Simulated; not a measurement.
# Manganese, beta-Sn type under PBEsol: structure, energy and stiffness, part 2 of 2

The plan for manganese in the beta-Sn type structure: relax it, solve it on a dense k-mesh, then scale the cell to 7 volumes from 88 to 112 % of the relaxed one and try a fit of the equation of state. The start is antiferromagnetic (alternate layers). The k-meshes are 14×14×10 for the relaxation; 24×24×13 for the dense run; 17×17×9 for the volumes.

DFT, PBEsol, plane waves (420 eV) with PAW, scalar-relativistic. The steps go on from the part before.

### 3 Single point on a dense mesh

input.yaml

```yaml
crystal:
  lattice:
    - [-1.3546498507, 1.6478812633, 1.2081029592]
    - [1.6478812633, -1.3546498507, 1.2081029592]
    - [2.7627771837, 2.7627771837, -0.67104909]
  atoms:
    - { symbol: Mn, position: [0.0416737058, 0.9583262942, 0.0], spin: 3.0 }
    - { symbol: Mn, position: [0.7083262942, 0.2916737058, 0.5], spin: -3.0 }
hamiltonian:
  xc: pbesol
  pseudopotentials:
    kind: paw
    paw:
      Mn: "pseudopotentials/Mn.paw"
basis:
  ecutwfc: 420
  fft_grid_basis: typed
kpoints:
  mp_grid: { grid: [24, 24, 13], shift: [0, 0, 0] }
magnetization:
  spin_polarized: true
scf:
  occupations: { method: fermi_dirac, width: 0.05 }
```

On the command line:

```console
$ dft run input.yaml --threads 2 --pin off --max-ram 5120MiB --backend cpu --events-out ev --progress --plain --runs-dir out
```

Log, cut to the lines that bear on the results:

```text
Warning: <dir> the record states the generating functional pbe (its physics header spells it `PBE`), which answers neither for hamiltonian.xc's functional nor for the pbesol family's — results may be inconsistent (PPs are generated against a specific XC)
Warning: RAYON_NUM_THREADS=2 ignored (pool sized by the plan → 2); use --threads N
[...]
Pseudopotentials: kind: paw
Pseudopotential: Mn, paw, valence charge 15, recommended cutoff 420 eV (normal), <dir>
Functional definition: PBEsol
[...]
Crystal: 2 atoms, lattice volume = 20.634 Å³
Basis set: ecut = 420 eV, 391 PW (Γ)
Bands: 22, of which v1, the nominal top of the filled ones, is band 15 counted from 1 (14 counted from 0)
Symmetry: 2 space group operations
[...]
WARN: the starting moments were not kept: the SCF closed with an absolute magnetisation of 3.2e-5 μB, where they sum to 6 μB in size (2 sites). That is at most 0.1 of that sum. Measured as dr2_m measures the in/out step, that magnetisation stands 7.5e-10 eV from none, at or under the [...]
SCF converged after 15 iterations
Magnetization: 0.0000 μB (15.0000 up, 15.0000 down)
Absolute magnetization: 0.0000 μB (∫|ρ↑−ρ↓|, with the PAW one-centre terms)
Spin contamination: 0.0000 ħ² per cell (⟨S²⟩ above its minimum at these occupations)
Per-site moments (μB) at R_I (Å): [(1.6014752912535845e-5, 1.004651080399027), (-1.530477383321473e-5, 1.004651080399027)]
Free energy (F): -7737.550779 eV
[...]
E sigma→0 (E₀):  -7737.540018 eV
Entropy (-TS):   -0.021524 eV (-10.762 meV/atom)
Fermi energy:    21.014440 eV
[...]
--- Band table (eV; the first three rows and the last of 3914) ---
[... band rows left out ...]
[...]
```

It took 3.5 min on 2 threads of Intel Xeon 6975P-C (Granite Rapids), shared host; peak memory 2.5 GiB.

### 4 Volume × 0.88

input.yaml

```yaml
crystal:
  lattice:
    - [-1.2981392388, 1.5791382014, 1.1577057016]
    - [1.5791382014, -1.2981392388, 1.1577057016]
    - [2.6475250918, 2.6475250918, -0.643055587]
  atoms:
    - { symbol: Mn, position: [0.0416737058, 0.9583262942, 0.0], spin: 3.0 }
    - { symbol: Mn, position: [0.7083262942, 0.2916737058, 0.5], spin: -3.0 }
hamiltonian:
  xc: pbesol
  pseudopotentials:
    kind: paw
    paw:
      Mn: "pseudopotentials/Mn.paw"
basis:
  ecutwfc: 420
  fft_grid_basis: typed
kpoints:
  mp_grid: { grid: [17, 17, 9], shift: [0, 0, 0] }
magnetization:
  spin_polarized: true
scf:
  occupations: { method: fermi_dirac, width: 0.05 }
  lower_state_search: "off"
output:
  stress: true
```

On the command line:

```console
$ dft run input.yaml --threads 2 --pin off --max-ram 5120MiB --backend cpu --events-out ev --progress --plain --runs-dir out
```

Log, cut to the lines that bear on the results:

```text
Warning: <dir> the record states the generating functional pbe (its physics header spells it `PBE`), which answers neither for hamiltonian.xc's functional nor for the pbesol family's — results may be inconsistent (PPs are generated against a specific XC)
Warning: RAYON_NUM_THREADS=2 ignored (pool sized by the plan → 2); use --threads N
[...]
Pseudopotentials: kind: paw
Pseudopotential: Mn, paw, valence charge 15, recommended cutoff 420 eV (normal), <dir>
Functional definition: PBEsol
[...]
Crystal: 2 atoms, lattice volume = 18.158 Å³
Basis set: ecut = 420 eV, 337 PW (Γ)
Bands: 22, of which v1, the nominal top of the filled ones, is band 15 counted from 1 (14 counted from 0)
Symmetry: 2 space group operations
[...]
WARN: the starting moments were not kept: the SCF closed with an absolute magnetisation of 2.8e-5 μB, where they sum to 6 μB in size (2 sites). That is at most 0.1 of that sum. Measured as dr2_m measures the in/out step, that magnetisation stands 5.9e-10 eV from none, at or under the [...]
SCF converged after 18 iterations
Magnetization: -0.0000 μB (15.0000 up, 15.0000 down)
Absolute magnetization: 0.0000 μB (∫|ρ↑−ρ↓|, with the PAW one-centre terms)
Spin contamination: 0.0000 ħ² per cell (⟨S²⟩ above its minimum at these occupations)
Per-site moments (μB) at R_I (Å): [(-1.499653505665294e-5, 0.9627410272213727), (1.2287486304192466e-5, 0.9627410272213727)]
Free energy (F): -7737.189523 eV
[...]
E sigma→0 (E₀):  -7737.180742 eV
Entropy (-TS):   -0.017561 eV (-8.780 meV/atom)
Fermi energy:    24.381472 eV
[...]
--- Stress (GPa, compression-positive) ---
       52.250722      -0.331754       0.096602
       -0.331754      52.250722       0.096602
        0.096602       0.096602      52.564896
  P = ⅓ Tr σ = 52.3554 GPa (523.554 kbar)
```

Wall time 30 s (2 threads of Intel Xeon 6975P-C (Granite Rapids), shared host); peak memory 0.82 GiB.

### 5 Volume × 0.92

Edit input.yaml of step 4 so:

```diff
@@ -2,5 +2,5 @@
   lattice:
-    - [-1.2981392388, 1.5791382014, 1.1577057016]
-    - [1.5791382014, -1.2981392388, 1.1577057016]
-    - [2.6475250918, 2.6475250918, -0.643055587]
+    - [-1.3175173083, 1.6027109036, 1.174987439]
+    - [1.6027109036, -1.3175173083, 1.174987439]
+    - [2.6870462182, 2.6870462182, -0.6526548468]
   atoms:
```

On the command line:

```console
$ dft run input.yaml --threads 2 --pin off --max-ram 5120MiB --backend cpu --events-out ev --progress --plain --runs-dir out
```

Log, cut to the lines that bear on the results:

```text
Warning: <dir> the record states the generating functional pbe (its physics header spells it `PBE`), which answers neither for hamiltonian.xc's functional nor for the pbesol family's — results may be inconsistent (PPs are generated against a specific XC)
Warning: RAYON_NUM_THREADS=2 ignored (pool sized by the plan → 2); use --threads N
[...]
Pseudopotentials: kind: paw
Pseudopotential: Mn, paw, valence charge 15, recommended cutoff 420 eV (normal), <dir>
Functional definition: PBEsol
[...]
Crystal: 2 atoms, lattice volume = 18.983 Å³
Basis set: ecut = 420 eV, 373 PW (Γ)
Bands: 22, of which v1, the nominal top of the filled ones, is band 15 counted from 1 (14 counted from 0)
Symmetry: 2 space group operations
[...]
WARN: the starting moments were not kept: the SCF closed with an absolute magnetisation of 2.4e-5 μB, where they sum to 6 μB in size (2 sites). That is at most 0.1 of that sum. Measured as dr2_m measures the in/out step, that magnetisation stands 3.5e-10 eV from none, at or under the [...]
SCF converged after 16 iterations
Magnetization: -0.0000 μB (15.0000 up, 15.0000 down)
Absolute magnetization: 0.0000 μB (∫|ρ↑−ρ↓|, with the PAW one-centre terms)
Spin contamination: 0.0000 ħ² per cell (⟨S²⟩ above its minimum at these occupations)
Per-site moments (μB) at R_I (Å): [(1.0753464906249808e-5, 0.9771124150153617), (-1.1407779570479731e-5, 0.9771124150153617)]
Free energy (F): -7737.402483 eV
[...]
E sigma→0 (E₀):  -7737.393142 eV
Entropy (-TS):   -0.018682 eV (-9.341 meV/atom)
Fermi energy:    23.163955 eV
[...]
--- Stress (GPa, compression-positive) ---
       31.037284      -0.172875       0.056053
       -0.172875      31.037284       0.056053
        0.056053       0.056053      31.201465
  P = ⅓ Tr σ = 31.0920 GPa (310.920 kbar)
```

Wall time 28 s (2 threads of Intel Xeon 6975P-C (Granite Rapids), shared host); peak memory 0.85 GiB.

### 6 Volume × 0.96

Edit input.yaml of step 5 so:

```diff
@@ -2,5 +2,5 @@
   lattice:
-    - [-1.3175173083, 1.6027109036, 1.174987439]
-    - [1.6027109036, -1.3175173083, 1.174987439]
-    - [2.6870462182, 2.6870462182, -0.6526548468]
+    - [-1.3363415274, 1.6256098674, 1.191775242]
+    - [1.6256098674, -1.3363415274, 1.191775242]
+    - [2.7254377797, 2.7254377797, -0.6619797473]
   atoms:
@@ -26 +26,5 @@
   stress: true
+  write_density: true
+  write_potential: true
+  elf: true
+  volumetric_format: npy
```

On the command line:

```console
$ dft run input.yaml --threads 2 --pin off --max-ram 5120MiB --backend cpu --events-out ev --progress --plain --runs-dir out
```

Log, cut to the lines that bear on the results:

```text
Warning: <dir> the record states the generating functional pbe (its physics header spells it `PBE`), which answers neither for hamiltonian.xc's functional nor for the pbesol family's — results may be inconsistent (PPs are generated against a specific XC)
Warning: RAYON_NUM_THREADS=2 ignored (pool sized by the plan → 2); use --threads N
[...]
Pseudopotentials: kind: paw
Pseudopotential: Mn, paw, valence charge 15, recommended cutoff 420 eV (normal), <dir>
Functional definition: PBEsol
[...]
Crystal: 2 atoms, lattice volume = 19.809 Å³
Basis set: ecut = 420 eV, 379 PW (Γ)
Bands: 22, of which v1, the nominal top of the filled ones, is band 15 counted from 1 (14 counted from 0)
Symmetry: 2 space group operations
[...]
WARN: the starting moments were not kept: the SCF closed with an absolute magnetisation of 7.8e-6 μB, where they sum to 6 μB in size (2 sites). That is at most 0.1 of that sum. Measured as dr2_m measures the in/out step, that magnetisation stands 4.0e-11 eV from none, at or under the [...]
SCF converged after 18 iterations
Magnetization: -0.0000 μB (15.0000 up, 15.0000 down)
Absolute magnetization: 0.0000 μB (∫|ρ↑−ρ↓|, with the PAW one-centre terms)
Spin contamination: 0.0000 ħ² per cell (⟨S²⟩ above its minimum at these occupations)
Per-site moments (μB) at R_I (Å): [(2.4950770057723496e-6, 0.9910730499663475), (-4.667532225509096e-6, 0.9910730499663475)]
Free energy (F): -7737.516886 eV
[...]
E sigma→0 (E₀):  -7737.507047 eV
Entropy (-TS):   -0.019678 eV (-9.839 meV/atom)
Fermi energy:    22.045556 eV
[...]
--- Stress (GPa, compression-positive) ---
       13.911971      -0.075297       0.030720
       -0.075297      13.911971       0.030720
        0.030720       0.030720      13.983557
  P = ⅓ Tr σ = 13.9358 GPa (139.358 kbar)
--- Band table (eV; the first three rows and the last of 1386) ---
[... band rows left out ...]
[...]
```

Wall time 51 s (2 threads of Intel Xeon 6975P-C (Granite Rapids), shared host); peak memory 0.85 GiB.

Density in a lattice plane of the grid's cell (edges 2.42 and 3.91 Å, at 0.292 of the third edge), which holds Mn. It is the smooth density of the valence electrons, not physical close to the nuclei.

Ten even steps from '0' (0.34 e/Å³) to '9' (26.31 e/Å³):
```
00000000000000
00000000000000
00000000000000
00000000000000
00000000000000
00000000000000
00000000011100
00000001234320
00000002468641
00000002589852
00000002468641
00000001234320
00000000011100
00000000000000
00000000000000
00000000000000
00000000000000
00000000000000
00000000000000
00000000000000
```
Columns run along the first of these edges and rows up along the second, over one cell in 14 and 20 even steps from the bottom left corner. Atoms in the plane (fractional): Mn at (0.71, 0.50).

### 7 Volume × 1.0

Edit input.yaml of step 6 so:

```diff
@@ -2,5 +2,5 @@
   lattice:
-    - [-1.3363415274, 1.6256098674, 1.191775242]
-    - [1.6256098674, -1.3363415274, 1.191775242]
-    - [2.7254377797, 2.7254377797, -0.6619797473]
+    - [-1.3546498507, 1.6478812633, 1.2081029592]
+    - [1.6478812633, -1.3546498507, 1.2081029592]
+    - [2.7627771837, 2.7627771837, -0.67104909]
   atoms:
@@ -26,5 +26 @@
   stress: true
-  write_density: true
-  write_potential: true
-  elf: true
-  volumetric_format: npy
```

On the command line:

```console
$ dft run input.yaml --threads 2 --pin off --max-ram 5120MiB --backend cpu --events-out ev --progress --plain --runs-dir out
```

Log, cut to the lines that bear on the results:

```text
Warning: <dir> the record states the generating functional pbe (its physics header spells it `PBE`), which answers neither for hamiltonian.xc's functional nor for the pbesol family's — results may be inconsistent (PPs are generated against a specific XC)
Warning: RAYON_NUM_THREADS=2 ignored (pool sized by the plan → 2); use --threads N
[...]
Pseudopotentials: kind: paw
Pseudopotential: Mn, paw, valence charge 15, recommended cutoff 420 eV (normal), <dir>
Functional definition: PBEsol
[...]
Crystal: 2 atoms, lattice volume = 20.634 Å³
Basis set: ecut = 420 eV, 391 PW (Γ)
Bands: 22, of which v1, the nominal top of the filled ones, is band 15 counted from 1 (14 counted from 0)
Symmetry: 2 space group operations
[...]
WARN: the starting moments were not kept: the SCF closed with an absolute magnetisation of 2.6e-5 μB, where they sum to 6 μB in size (2 sites). That is at most 0.1 of that sum. Measured as dr2_m measures the in/out step, that magnetisation stands 4.8e-10 eV from none, at or under the [...]
SCF converged after 20 iterations
Magnetization: 0.0000 μB (15.0000 up, 15.0000 down)
Absolute magnetization: 0.0000 μB (∫|ρ↑−ρ↓|, with the PAW one-centre terms)
Spin contamination: 0.0000 ħ² per cell (⟨S²⟩ above its minimum at these occupations)
Per-site moments (μB) at R_I (Å): [(-1.124262043033563e-5, 1.004651080399027), (1.4076976026216414e-5, 1.004651080399027)]
Free energy (F): -7737.551718 eV
[...]
E sigma→0 (E₀):  -7737.541370 eV
Entropy (-TS):   -0.020697 eV (-10.349 meV/atom)
Fermi energy:    21.015148 eV
[...]
--- Stress (GPa, compression-positive) ---
        0.072981      -0.033482       0.019162
       -0.033482       0.072981       0.019162
        0.019162       0.019162       0.104765
  P = ⅓ Tr σ = 0.0836 GPa (0.836 kbar)
```

Run time: 40 s. Hardware: 2 threads of Intel Xeon 6975P-C (Granite Rapids), shared host; peak memory 0.88 GiB.

### 8 Volume × 1.04

Edit input.yaml of step 7 so:

```diff
@@ -2,5 +2,5 @@
   lattice:
-    - [-1.3546498507, 1.6478812633, 1.2081029592]
-    - [1.6478812633, -1.3546498507, 1.2081029592]
-    - [2.7627771837, 2.7627771837, -0.67104909]
+    - [-1.3724762352, 1.6695663983, 1.2240008739]
+    - [1.6695663983, -1.3724762352, 1.2240008739]
+    - [2.7991336844, 2.7991336844, -0.679879696]
   atoms:
@@ -26 +26,5 @@
   stress: true
+  write_density: true
+  write_potential: true
+  elf: true
+  volumetric_format: npy
```

On the command line:

```console
$ dft run input.yaml --threads 2 --pin off --max-ram 5120MiB --backend cpu --events-out ev --progress --plain --runs-dir out
```

Log, cut to the lines that bear on the results:

```text
Warning: <dir> the record states the generating functional pbe (its physics header spells it `PBE`), which answers neither for hamiltonian.xc's functional nor for the pbesol family's — results may be inconsistent (PPs are generated against a specific XC)
Warning: RAYON_NUM_THREADS=2 ignored (pool sized by the plan → 2); use --threads N
[...]
Pseudopotentials: kind: paw
Pseudopotential: Mn, paw, valence charge 15, recommended cutoff 420 eV (normal), <dir>
Functional definition: PBEsol
[...]
Crystal: 2 atoms, lattice volume = 21.459 Å³
Basis set: ecut = 420 eV, 391 PW (Γ)
[...]
Spin contamination: 0.0000 ħ² per cell (⟨S²⟩ above its minimum at these occupations)
Per-site moments (μB) at R_I (Å): [(-0.0006942392382674053, 1.0178716896651898), (0.0006920112675478988, 1.0178716896651898)]
Free energy (F): -7737.522322 eV
[...]
E sigma→0 (E₀):  -7737.511414 eV
Entropy (-TS):   -0.021814 eV (-10.907 meV/atom)
Fermi energy:    20.062543 eV
[...]
--- Stress (GPa, compression-positive) ---
      -11.102163      -0.027759       0.016530
       -0.027759     -11.102163       0.016530
        0.016530       0.016530     -11.076105
  P = ⅓ Tr σ = -11.0935 GPa (-110.935 kbar)
--- Band table (eV; the first three rows and the last of 1386) ---
[... band rows left out ...]
[...]
```

Run time: 80 s. Hardware: 2 threads of Intel Xeon 6975P-C (Granite Rapids), shared host; peak memory 0.88 GiB.

### 9 Volume × 1.08

Edit input.yaml of step 8 so:

```diff
@@ -2,5 +2,5 @@
   lattice:
-    - [-1.3724762352, 1.6695663983, 1.2240008739]
-    - [1.6695663983, -1.3724762352, 1.2240008739]
-    - [2.7991336844, 2.7991336844, -0.679879696]
+    - [-1.3898511966, 1.6907023939, 1.2394962008]
+    - [1.6907023939, -1.3898511966, 1.2394962008]
+    - [2.8345695181, 2.8345695181, -0.6884866818]
   atoms:
```

On the command line:

```console
$ dft run input.yaml --threads 2 --pin off --max-ram 5120MiB --backend cpu --events-out ev --progress --plain --runs-dir out
```

Log, cut to the lines that bear on the results:

```text
Warning: <dir> the record states the generating functional pbe (its physics header spells it `PBE`), which answers neither for hamiltonian.xc's functional nor for the pbesol family's — results may be inconsistent (PPs are generated against a specific XC)
Warning: RAYON_NUM_THREADS=2 ignored (pool sized by the plan → 2); use --threads N
[...]
Pseudopotentials: kind: paw
Pseudopotential: Mn, paw, valence charge 15, recommended cutoff 420 eV (normal), <dir>
Functional definition: PBEsol
[...]
Crystal: 2 atoms, lattice volume = 22.285 Å³
Basis set: ecut = 420 eV, 415 PW (Γ)
[...]
Spin contamination: 0.2220 ħ² per cell (⟨S²⟩ above its minimum at these occupations)
Per-site moments (μB) at R_I (Å): [(0.5402326556214572, 1.0307575093415502), (-0.5402358490828615, 1.0307575093415502)]
Free energy (F): -7737.444844 eV
[...]
E sigma→0 (E₀):  -7737.434909 eV
Entropy (-TS):   -0.019870 eV (-9.935 meV/atom)
Fermi energy:    19.185013 eV
[...]
--- Stress (GPa, compression-positive) ---
      -18.511583       0.236917      -0.049337
        0.236917     -18.511583      -0.049337
       -0.049337      -0.049337     -18.734437
  P = ⅓ Tr σ = -18.5859 GPa (-185.859 kbar)
--- Band table (eV; the first three rows and the last of 1386) ---
[... band rows left out ...]
[...]
```

Wall time 43 s (2 threads of Intel Xeon 6975P-C (Granite Rapids), shared host); peak memory 0.91 GiB.

### 10 Volume × 1.12

Edit input.yaml of step 9 so:

```diff
@@ -2,5 +2,5 @@
   lattice:
-    - [-1.3898511966, 1.6907023939, 1.2394962008]
-    - [1.6907023939, -1.3898511966, 1.2394962008]
-    - [2.8345695181, 2.8345695181, -0.6884866818]
+    - [-1.406802272, 1.711322748, 1.254613498]
+    - [1.711322748, -1.406802272, 1.254613498]
+    - [2.8691408463, 2.8691408463, -0.6968836884]
   atoms:
@@ -26,5 +26 @@
   stress: true
-  write_density: true
-  write_potential: true
-  elf: true
-  volumetric_format: npy
```

On the command line:

```console
$ dft run input.yaml --threads 2 --pin off --max-ram 5120MiB --backend cpu --events-out ev --progress --plain --runs-dir out
```

Log, cut to the lines that bear on the results:

```text
Warning: <dir> the record states the generating functional pbe (its physics header spells it `PBE`), which answers neither for hamiltonian.xc's functional nor for the pbesol family's — results may be inconsistent (PPs are generated against a specific XC)
Warning: RAYON_NUM_THREADS=2 ignored (pool sized by the plan → 2); use --threads N
[...]
Pseudopotentials: kind: paw
Pseudopotential: Mn, paw, valence charge 15, recommended cutoff 420 eV (normal), <dir>
Functional definition: PBEsol
[...]
Crystal: 2 atoms, lattice volume = 23.110 Å³
Basis set: ecut = 420 eV, 451 PW (Γ)
[...]
Magnetization: -0.0000 μB (15.0000 up, 15.0000 down)
Absolute magnetization: 1.7551 μB (∫|ρ↑−ρ↓|, with the PAW one-centre terms)
Spin contamination: 0.4461 ħ² per cell (⟨S²⟩ above its minimum at these occupations)
Per-site moments (μB) at R_I (Å): [(0.840439490327528, 1.0433289618739525), (-0.8404836744919717, 1.0433289618739525)]
Free energy (F): -7737.334584 eV
[...]
E sigma→0 (E₀):  -7737.324697 eV
Entropy (-TS):   -0.019774 eV (-9.887 meV/atom)
Fermi energy:    18.384681 eV
[...]
--- Stress (GPa, compression-positive) ---
      -23.718895       0.555712      -0.128281
        0.555712     -23.718895      -0.128281
       -0.128281      -0.128281     -24.241691
  P = ⅓ Tr σ = -23.8932 GPa (-238.932 kbar)
```

Wall time 34 s (2 threads of Intel Xeon 6975P-C (Granite Rapids), shared host); peak memory 0.93 GiB.

### 11 Energy and pressure against volume

All volumes keep the relaxed shape and fractional coordinates.

| V (Å³/atom) | E − lowest (meV/atom) | P from the stress (GPa) | largest moment (μB) |
| --- | --- | --- | --- |
| 9.079 | 180.3 | 52.36 | 0.00 |
| 9.492 | 74.1 | 31.09 | 0.00 |
| 9.904 | 17.2 | 13.94 | 0.00 |
| 10.317 | 0.0 | 0.08 | 0.00 |
| 10.730 | 15.0 | -11.09 | 0.00 |
| 11.142 | 53.2 | -18.59 | 0.54 |
| 11.555 | 108.3 | -23.89 | 0.84 |

No single fit is made: the magnetic state changes along the curve.

### 12 Outcome

What follows sums up all 2 parts.

| quantity | value |
| --- | --- |
| space group (spins left aside) | P6_3/mmc (No. 194) |
| conventional cell | a = 2.452 Å, c = 3.964 Å (c/a = 1.617) |
| volume | 10.317 Å³/atom |
| shortest distance | 2.436 Å |
| gap on the mesh | none (levels filled in part) |
| magnetic state | non-magnetic |
| relative to alpha-Mn (A12), ferrimagnetic | +55 meV/atom |

**Reading.** From the guessed start the volume shrank by 16.4 % in 34 steps. What began as beta-Sn type has relaxed into hcp. What follows belongs to that structure, not to the type named at the start. The mesh has less symmetry than the lattice, which may have let the distortion in. It lies 55 meV/atom above the element's reference form at the same level (alpha-Mn (A12), ferrimagnetic, from a run of its own); part of this is magnetic energy, as this run has no moments. The moments die out: the run ends non-magnetic. No gap shows: it is a metal or semimetal at this level.
